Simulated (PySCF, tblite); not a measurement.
# H2Se: changes of charge, electronic excitations

What do calculations give for the changes of charge, electronic excitations of H2Se (`[SeH2]`)?

Programs: tblite 0.8.0 and PySCF 2.14.0, with routines of our own; each step states its level. All values are computed. Atoms count from 0.

### 1 The system as given

3 atoms, charge 0, multiplicity 1; geometry from: start built from the parent or by distance geometry.

### 2 Relaxing the molecule with GFN2-xTB

What the job is given:

```
{"job": {"kind": "relax", "xc": "GFN2-xTB", "basis": "xTB"}, "charge": 0, "multiplicity": 1}
Se     0.010300     0.593300    -0.005300
H     -1.248600    -0.293200    -0.023000
H      1.261300    -0.305200     0.003200
```

Command:

```console
> OMP_NUM_THREADS=1 python redox_run.py task.json out
```

The driver reads the jobs from task.json and runs them one after another.

The program printed:

```text
step      E/eV     max force
  0    -113.41803    1.359
  1    -113.46933    1.223
  2    -113.57617    2.353
  3    -113.64645    0.714
  4    -113.67263    0.676
  5    -113.72667    0.074
  6    -113.72708    0.025
  7    -113.72710    0.002
```

Hardware: 1 thread of Intel Xeon Platinum 8488C, shared host.

Along the way:

| step | energy from step 0 (eV) | largest force (eV/Å) |
| --- | --- | --- |
| 0 | 0.0000 | 1.3588 |
| 1 | -0.0513 | 1.2232 |
| 2 | -0.1581 | 2.3530 |
| 3 | -0.2284 | 0.7140 |
| 4 | -0.2546 | 0.6760 |
| 5 | -0.3086 | 0.0739 |
| 6 | -0.3090 | 0.0250 |
| 7 | -0.3091 | 0.0020 |

Close pairs (by a distance rule), those that changed most:

| bond | before (Å) | after (Å) | change (Å) |
| --- | --- | --- | --- |
| Se0–H2 | 1.540 | 1.437 | -0.103 |
| Se0–H1 | 1.540 | 1.437 | -0.102 |

The final coordinates are the input of the step that follows.

### 3 Harmonic vibrations with GFN2-xTB

What the job is given:

```
{"job": {"kind": "ir", "xc": "GFN2-xTB", "basis": "xTB"}, "charge": 0, "multiplicity": 1}
Se     0.010777     0.667805    -0.004894
H     -1.022261    -0.331580    -0.020844
H      1.034446    -0.341301     0.000631
```

The program printed:

```text
mode    cm-1     km/mol
  1     988.4     65.43
  2    2094.5    327.57
  3    2121.4    392.46
ZPE 31.128  H(298)-E 41.147  G(298)-E -24.104 kJ/mol  S 218.85 J/(mol K)
```

Hardware: 1 thread of Intel Xeon Platinum 8488C, shared host.

The strongest bands and the atoms that carry them (share of the mass-weighted mode):

| cm⁻¹ | km/mol | atoms |
| --- | --- | --- |
| 988 | 65.4 | H1 49 %, H2 49 % |
| 2094 | 327.6 | H2 50 %, H1 49 % |
| 2121 | 392.5 | H1 49 %, H2 49 % |

### 4 Geometry optimisation at PBE0-D3(BJ)/def2-SVP

What the job is given:

```
{"job": {"xc": "PBE0", "basis": "def2-SVP", "d3": "d3bj", "grid": 1, "kind": "geom"}, "charge": 0, "multiplicity": 1}
Se     0.010777     0.667805    -0.004894
H     -1.022261    -0.331580    -0.020844
H      1.034446    -0.341301     0.000631
```

The program printed:

```text
step   0  E = -2402.16622249  max force = 0.020599
step   1  E = -2402.16690240  max force = 0.009770
step   2  E = -2402.16710983  max force = 0.000717
step   3  E = -2402.16711092  max force = 0.000028
optimisation converged
```

Wall time 1.7 s (1 thread of Intel Xeon Platinum 8488C, shared host).

The steps of the relaxation:

| step | energy from step 0 (eV) | largest force component (eV/Å) |
| --- | --- | --- |
| 0 | 0.0000 | 1.0592 |
| 1 | -0.0185 | 0.5024 |
| 2 | -0.0241 | 0.0369 |
| 3 | -0.0242 | 0.0014 |

Close pairs (by a distance rule), those that changed most:

| bond | before (Å) | after (Å) | change (Å) |
| --- | --- | --- | --- |
| Se0–H1 | 1.437 | 1.469 | +0.032 |
| Se0–H2 | 1.437 | 1.469 | +0.032 |

The next job starts from the end point, and lists it.

| at the end point | value |
| --- | --- |
| point group (found at 0.08 Å tolerance) | C2v |
| rotational constants (GHz, main isotopes) | 243.4, 227.2, 117.5 |
| dipole moment (D) | 0.96 |

### 5 Harmonic vibrations (H₂Se): PBE0-D3(BJ)/def2-SVP

What the job is given:

```
{"job": {"xc": "PBE0", "basis": "def2-SVP", "d3": "d3bj", "grid": 2, "kind": "hessian"}, "charge": 0, "multiplicity": 1}
Se     0.010444     0.683352    -0.005529
H     -1.044300    -0.339688    -0.019711
H      1.056388    -0.348767    -0.000925
```

The program printed:

```text
coarse grid: 12280 points
cycle   1  E = -2402.1593366747  dE = -9.689e-01  |g| = 1.499e-01  |ddm| = 1.488e+00
cycle   2  E = -2402.1628344545  dE = -3.498e-03  |g| = 1.048e-01  |ddm| = 4.058e-01
cycle   3  E = -2402.1670182183  dE = -4.184e-03  |g| = 2.838e-02  |ddm| = 1.905e-01
cycle   4  E = -2402.1671100677  dE = -9.185e-05  |g| = 2.409e-03  |ddm| = 2.216e-02
cycle   5  E = -2402.1671108002  dE = -7.325e-07  |g| = 6.401e-04  |ddm| = 2.564e-03
final grid: 23824 points
cycle   6  E = -2402.1670758639  dE = -6.738e-08  |g| = 4.712e-04  |ddm| = 1.144e-03
cycle   7  E = -2402.1670758898  dE = -2.589e-08  |g| = 3.578e-04  |ddm| = 7.217e-04
cycle   8  E = -2402.1670759144  dE = -2.460e-08  |g| = 1.250e-05  |ddm| = 2.794e-04
cycle   9  E = -2402.1670759144  dE = -5.730e-11  |g| = 2.498e-07  |ddm| = 1.537e-05
converged SCF energy = -2402.1670759144

mode    cm-1
  1    1062.6
  2    2463.2
  3    2481.8
ZPE 35.934  H(298)-E 45.926  G(298)-E -19.456 kJ/mol  S 219.29 J/(mol K)
```

Wall time 4.9 s (1 thread of Intel Xeon Platinum 8488C, shared host); peak memory 0.49 GiB.

Zero-point energy 35.93 kJ/mol (xTB gave 31.13).

### 6 Single point (H₂Se): wB97X-D3(BJ)/ma-def2-TZVP

Geometry: PBE0-D3(BJ)/def2-SVP.

What the job is given:

```
{"job": {"kind": "sp", "xc": "wB97X", "basis": "ma-def2-TZVP", "d3": "d3bj", "grid": 2}, "charge": 0, "multiplicity": 1}
Se     0.010444     0.683352    -0.005529
H     -1.044300    -0.339688    -0.019711
H      1.056388    -0.348767    -0.000925
```

The program printed:

```text
coarse grid: 12280 points
cycle   1  E = -2402.6641593222  dE = -1.018e+00  |g| = 2.896e-01  |ddm| = 1.209e+00
cycle   2  E = -2402.6775572893  dE = -1.340e-02  |g| = 1.594e-01  |ddm| = 2.582e-01
cycle   3  E = -2402.6801972804  dE = -2.640e-03  |g| = 1.607e-02  |ddm| = 7.861e-02
cycle   4  E = -2402.6802896890  dE = -9.241e-05  |g| = 7.890e-03  |ddm| = 2.116e-02
cycle   5  E = -2402.6803073664  dE = -1.768e-05  |g| = 1.512e-03  |ddm| = 8.684e-03
cycle   6  E = -2402.6803087592  dE = -1.393e-06  |g| = 1.773e-04  |ddm| = 3.215e-03
final grid: 23824 points
cycle   7  E = -2402.6803262514  dE = -1.827e-08  |g| = 8.894e-05  |ddm| = 3.961e-04
cycle   8  E = -2402.6803262537  dE = -2.247e-09  |g| = 6.568e-05  |ddm| = 1.168e-04
converged SCF energy = -2402.6803262537
```

Wall time 0.57 s (1 thread of Intel Xeon Platinum 8488C, shared host).

### 7 Single point (H2Se+ (doublet)): wB97X-D3(BJ)/ma-def2-TZVP

Geometry: PBE0-D3(BJ)/def2-SVP, that of another charge or spin state.

What the job is given:

```
{"job": {"kind": "sp", "xc": "wB97X", "basis": "ma-def2-TZVP", "d3": "d3bj", "grid": 2}, "charge": 1, "multiplicity": 2}
Se     0.010444     0.683352    -0.005529
H     -1.044300    -0.339688    -0.019711
H      1.056388    -0.348767    -0.000925
```

The program printed:

```text
final grid: 23824 points
cycle   1  E = -2402.3110582080  dE = -3.064e-02  |g| = 1.500e-01  |ddm| = 4.025e-01
cycle   2  E = -2402.3139071944  dE = -2.849e-03  |g| = 1.248e-01  |ddm| = 1.635e-01
cycle   3  E = -2402.3161221813  dE = -2.215e-03  |g| = 5.118e-03  |ddm| = 5.097e-02
cycle   4  E = -2402.3161473170  dE = -2.514e-05  |g| = 1.748e-03  |ddm| = 7.693e-03
cycle   5  E = -2402.3161509900  dE = -3.673e-06  |g| = 4.207e-04  |ddm| = 3.718e-03
cycle   6  E = -2402.3161512760  dE = -2.860e-07  |g| = 1.777e-04  |ddm| = 6.895e-04
cycle   7  E = -2402.3161513540  dE = -7.797e-08  |g| = 4.808e-05  |ddm| = 4.539e-04
cycle   8  E = -2402.3161513606  dE = -6.672e-09  |g| = 7.383e-06  |ddm| = 1.543e-04
converged SCF energy = -2402.3161513606
```

It took 0.94 s on 1 thread of Intel Xeon Platinum 8488C, shared host.

### 8 Optimising the geometry with GFN2-xTB

This step treats H2Se+ (doublet), labelled `[SeH2+]` (the label fixes atoms and charge, not where charge and spin sit).

What the job is given:

```
{"job": {"kind": "relax", "xc": "GFN2-xTB", "basis": "xTB"}, "charge": 1, "multiplicity": 2}
Se     0.026700     0.677200    -0.010800
H     -1.055000    -0.331000    -0.042700
H      1.073800    -0.356400     0.002300
```

The program printed:

```text
step      E/eV     max force
  0     -99.42767    0.336
  1     -99.42999    0.211
  2     -99.43138    0.019
  3     -99.43139    0.013
  4     -99.43140    0.012
  5     -99.43141    0.014
  6     -99.43142    0.008
```

The steps of the relaxation:

| step | energy from step 0 (eV) | largest force (eV/Å) |
| --- | --- | --- |
| 0 | 0.0000 | 0.3360 |
| 1 | -0.0023 | 0.2108 |
| 2 | -0.0037 | 0.0192 |
| 3 | -0.0037 | 0.0133 |
| 4 | -0.0037 | 0.0122 |
| 5 | -0.0037 | 0.0141 |
| 6 | -0.0037 | 0.0081 |

Close pairs (by a distance rule), those that changed most:

| bond | before (Å) | after (Å) | change (Å) |
| --- | --- | --- | --- |
| Se0–H1 | 1.479 | 1.461 | -0.018 |
| Se0–H2 | 1.471 | 1.461 | -0.011 |

The final coordinates are the input of the step that follows.

### 9 Infrared spectrum with GFN2-xTB

What the job is given:

```
{"job": {"kind": "ir", "xc": "GFN2-xTB", "basis": "xTB"}, "charge": 1, "multiplicity": 2}
Se     0.023812     0.664063    -0.010989
H     -1.052117    -0.323189    -0.042595
H      1.073798    -0.351053     0.002312
```

The program printed:

```text
mode    cm-1     km/mol
  1     936.0      3.13
  2    1974.9     86.92
  3    1980.6     28.38
ZPE 29.258  H(298)-E 39.300  G(298)-E -27.815 kJ/mol  S 225.11 J/(mol K)
```

Hardware: 1 thread of Intel Xeon Platinum 8488C, shared host.

Which atoms move in the most intense modes:

| cm⁻¹ | km/mol | atoms |
| --- | --- | --- |
| 936 | 3.1 | H2 49 %, H1 49 % |
| 1975 | 86.9 | H1 53 %, H2 46 % |
| 1981 | 28.4 | H2 53 %, H1 46 % |

### 10 Relaxing the molecule at PBE0-D3(BJ)/def2-SVP

This step treats H2Se+ (doublet), labelled `[SeH2+]` (the label fixes atoms and charge, not where charge and spin sit).

What the job is given:

```
{"job": {"xc": "PBE0", "basis": "def2-SVP", "d3": "d3bj", "grid": 1, "kind": "geom"}, "charge": 1, "multiplicity": 2}
Se     0.023812     0.664063    -0.010989
H     -1.052117    -0.323189    -0.042595
H      1.073798    -0.351053     0.002312
```

The program printed:

```text
step   0  E = -2401.80863062  max force = 0.017681
step   1  E = -2401.80907292  max force = 0.008841
step   2  E = -2401.80924685  max force = 0.000559
step   3  E = -2401.80924753  max force = 0.000019
optimisation converged
```

Run time: 2.2 s. Hardware: 1 thread of Intel Xeon Platinum 8488C, shared host.

The steps of the relaxation:

| step | energy from step 0 (eV) | largest force component (eV/Å) |
| --- | --- | --- |
| 0 | 0.0000 | 0.9092 |
| 1 | -0.0120 | 0.4546 |
| 2 | -0.0168 | 0.0287 |
| 3 | -0.0168 | 0.0010 |

Close pairs (by a distance rule), those that changed most:

| bond | before (Å) | after (Å) | change (Å) |
| --- | --- | --- | --- |
| Se0–H2 | 1.461 | 1.487 | +0.027 |
| Se0–H1 | 1.461 | 1.487 | +0.027 |

The final coordinates are the input of the step that follows.

| at the end point | value |
| --- | --- |
| point group (found at 0.08 Å tolerance) | C2v |
| rotational constants (GHz, main isotopes) | 240.6, 219.3, 114.7 |
| ⟨S²⟩ | 0.754 |

### 11 Harmonic vibrations (H2Se+ (doublet), [SeH2+]): PBE0-D3(BJ)/def2-SVP

What the job is given:

```
{"job": {"xc": "PBE0", "basis": "def2-SVP", "d3": "d3bj", "grid": 2, "kind": "hessian"}, "charge": 1, "multiplicity": 2}
Se     0.023308     0.685635    -0.011490
H     -1.057986    -0.335077    -0.038978
H      1.080244    -0.360562    -0.001308
```

The program printed:

```text
coarse grid: 12280 points
cycle   1  E = -2401.7879441169  dE = -6.139e-01  |g| = 1.936e-01  |ddm| = 1.141e+00
cycle   2  E = -2401.8032032180  dE = -1.526e-02  |g| = 1.606e-01  |ddm| = 4.999e-01
cycle   3  E = -2401.8091282705  dE = -5.925e-03  |g| = 1.451e-02  |ddm| = 1.403e-01
cycle   4  E = -2401.8092335183  dE = -1.052e-04  |g| = 3.572e-03  |ddm| = 2.010e-02
cycle   5  E = -2401.8092451518  dE = -1.163e-05  |g| = 1.317e-03  |ddm| = 5.795e-03
cycle   6  E = -2401.8092470940  dE = -1.942e-06  |g| = 5.012e-04  |ddm| = 2.751e-03
final grid: 23824 points
cycle   7  E = -2401.8092142676  dE = -2.942e-07  |g| = 3.755e-04  |ddm| = 1.248e-03
cycle   8  E = -2401.8092143463  dE = -7.870e-08  |g| = 3.444e-04  |ddm| = 8.823e-04
cycle   9  E = -2401.8092143997  dE = -5.341e-08  |g| = 6.225e-05  |ddm| = 3.618e-04
cycle  10  E = -2401.8092144088  dE = -9.140e-09  |g| = 2.893e-05  |ddm| = 2.033e-04
cycle  11  E = -2401.8092144101  dE = -1.300e-09  |g| = 1.260e-06  |ddm| = 8.659e-05
cycle  12  E = -2401.8092144101  dE =  3.183e-12  |g| = 2.850e-07  |ddm| = 2.331e-06
converged SCF energy = -2401.8092144101

mode    cm-1
  1    1050.1
  2    2386.1
  3    2398.3
ZPE 34.898  H(298)-E 44.894  G(298)-E -22.300 kJ/mol  S 225.37 J/(mol K)
```

It took 8.3 s on 1 thread of Intel Xeon Platinum 8488C, shared host; peak memory 0.46 GiB.

Zero-point energy 34.90 kJ/mol (xTB gave 29.26).

(Continued in part 2 of 2.)
